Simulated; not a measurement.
# In2Te3: the cost of one run

Computed with an electronic-structure code (DFT PBE, scalar-relativistic, plane waves, PAW, unless a step's input says otherwise).

1 further run of the same task is left out (set aside as unsound or not needed).

### Step 1. The starting structure

The structure is cubic, space group Pm-3m (No. 221). Conventional cell: a = 5.744 Å, b = 5.744 Å, c = 5.744 Å, α = 90.00°, β = 90.00°, γ = 90.00°. Around In (site symmetry m-3m) lie 6 Te at 2.87 Å. In (site symmetry m-3m) is surrounded by 12 Te at 4.06 Å. Te (site symmetry 4/mmm) has 6 In at 2.87 to 4.06 Å as nearest neighbours.

Structure file:

```xyz
5
Lattice="5.7439 0.0000 0.0000 0.0000 5.7439 0.0000 0.0000 0.0000 5.7439" Properties=species:S:1:pos:R:3 pbc="T T T"
In    0.0000    0.0000    0.0000
In    2.8720    2.8720    2.8720
Te    2.8720    0.0000    0.0000
Te    0.0000    2.8720    0.0000
Te    0.0000    0.0000    2.8720
```

It is the end of an earlier relaxation with the same method, from a generated guess; it needn't be the stable form of this composition. At a tolerance of 0.05 Å it has space group Pm-3m (No. 221); it has 37.90 Å³/atom, an uncorrected energy of +0.20 eV/atom over the elements.

### Step 2. Bands, states and charges

Contents of input.yaml:

```yaml
crystal:
  lattice:
    - [5.7439378469, 0.0, 0.0]
    - [0.0, 5.7439378469, 0.0]
    - [0.0, 0.0, 5.7439378469]
  atoms:
    - { symbol: In, position: [0.0, 0.0, 0.0] }
    - { symbol: In, position: [0.5, 0.5, 0.5] }
    - { symbol: Te, position: [0.5, 0.0, 0.0] }
    - { symbol: Te, position: [0.0, 0.5, 0.0] }
    - { symbol: Te, position: [0.0, 0.0, 0.5] }
basis:
  ecutwfc: 420
kpoints:
  mp_grid: { grid: [8, 8, 8] }
  band_path:
    path:
      - [[0.0, 0.0, 0.0], [0.0, 0.5, 0.0], [0.5, 0.5, 0.0], [0.0, 0.0, 0.0], [0.5, 0.5, 0.5], [0.0, 0.5, 0.0]]
      - [[0.5, 0.5, 0.5], [0.5, 0.5, 0.0]]
    npoints: 14
hamiltonian:
  xc: pbe
scf:
  occupations: { method: gaussian, width: 0.1 }
  n_extra_bands: 12
output:
  forces: true
  stress: true
  eigenvalues: true
  populations: true
  dos: { projected: true, de: 0.02, nscf_kmesh: { grid: [10, 10, 10] } }
  bader: true
```

On the command line:

```console
dft run input.yaml --threads 1 --pin off --max-ram 2560MiB --backend cpu --events-out ev --progress --plain --runs-dir out
```

Q: Estimate wall time and peak memory on 1 thread of Intel Xeon Platinum 8259CL at 2.50GHz (Skylake/Cascade Lake), shared host.

About 97 s, with a peak of 0.78 GiB.
